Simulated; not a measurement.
Working through vertical energies of changing the electron count of C3H5Al, SMILES C[C]1=[CH][AlH]1

With the program, Python API.

The cells in order, each with its output:

**Cell 1**
```python
import dft
```

**Cell 2**
```python
SETTINGS = {
    'basis': 'def2-SVPD',
    'functional': 'r2scan',
    'dispersion': 'd3bj',
}
```

**Cell 3**
```python
def energy_of(molecule, charge=0, unpaired=0):
    calc = (
        molecule.calculation()
        .basis(gaussian=SETTINGS['basis'])
        .functional(SETTINGS['functional'], dispersion=SETTINGS['dispersion'])
    )
    if charge:
        calc = calc.charge(charge)
    if unpaired:
        calc = calc.spin('collinear', total=unpaired)
    return calc.run(threads=1, backend='cpu').report['free_energy_ev']
```

**Cell 4**
```python
system = (
    dft.Crystal.molecule()
    .atom('C', [0.247, 0.9255, -1.0541])
    .atom('C', [0.0066, -0.1027, -0.0484])
    .atom('C', [0.1647, -1.4775, 0.2988])
    .atom('Al', [-0.4942, -0.4813, 1.6284])
    .atom('H', [0.1755, 0.5166, -2.0988])
    .atom('H', [-0.6148, 1.7352, -0.9736])
    .atom('H', [1.2046, 1.4681, -0.9002])
    .atom('H', [0.5977, -2.4433, 0.0197])
    .atom('H', [-1.1986, -0.1869, 3.1111])
)
```

**Cell 5**
```python
# total-energy differences at one geometry
parent = energy_of(system, 0, 0)
cation = energy_of(system, 1, 1)
print(f'E(N)   = {parent:.5f} eV')
print(f'E(N-1) = {cation:.5f} eV  (1 unpaired)')
print(f'vertical ionisation energy {cation - parent:.3f} eV')
anion = energy_of(system, -1, 1)
print(f'E(N+1) = {anion:.5f} eV  (1 unpaired)')
print(f'vertical electron affinity {parent - anion:.3f} eV' + ('' if anion < parent else ' (unbound in this basis)'))
print(f'fundamental gap IP - EA = {cation + anion - 2 * parent:.3f} eV')
```
Output:
```text
DeckWarning: the engine holds no damping parameters fitted to this dispersion correction and functional, so the run takes those fitted to r2scan beside the three-body term, which d3bj leaves out (hamiltonian.dispersion, under Limitations)
E(N)   = -9779.36958 eV
E(N-1) = -9771.31187 eV  (1 unpaired)
vertical ionisation energy 8.058 eV
E(N+1) = -9778.55987 eV  (1 unpaired)
vertical electron affinity -0.810 eV (unbound in this basis)
fundamental gap IP - EA = 8.867 eV
```

At this unrelaxed geometry removing an electron costs 8.06 eV and an added one is unbound in this basis (by 0.81 eV).

Caveats:
- These settings explore the input space; basis and method may be short of convergence.
- Warnings are shown shortened and without file and line.
- The geometry is a force-field or estimated start, not a minimum of this method, and the basis set is short of its limit. All parts are taken at fixed geometry, without zero-point energy. At an unrelaxed start these energies can be a whole eV from those at the minimum, and a small affinity can change sign.
- A negative electron affinity means that the anion is unbound here; its size hangs on the basis and tends to about zero as the basis grows, and so does its part in any gap built on it.
- A dispersion term here runs with damping parameters fitted for another variant or functional.
- Run time: 84 s on 1 thread of Arm Neoverse V2, on a shared host, peak memory 0.42 GiB.

(Lines on the test bed's own set-up are left out of the output.)
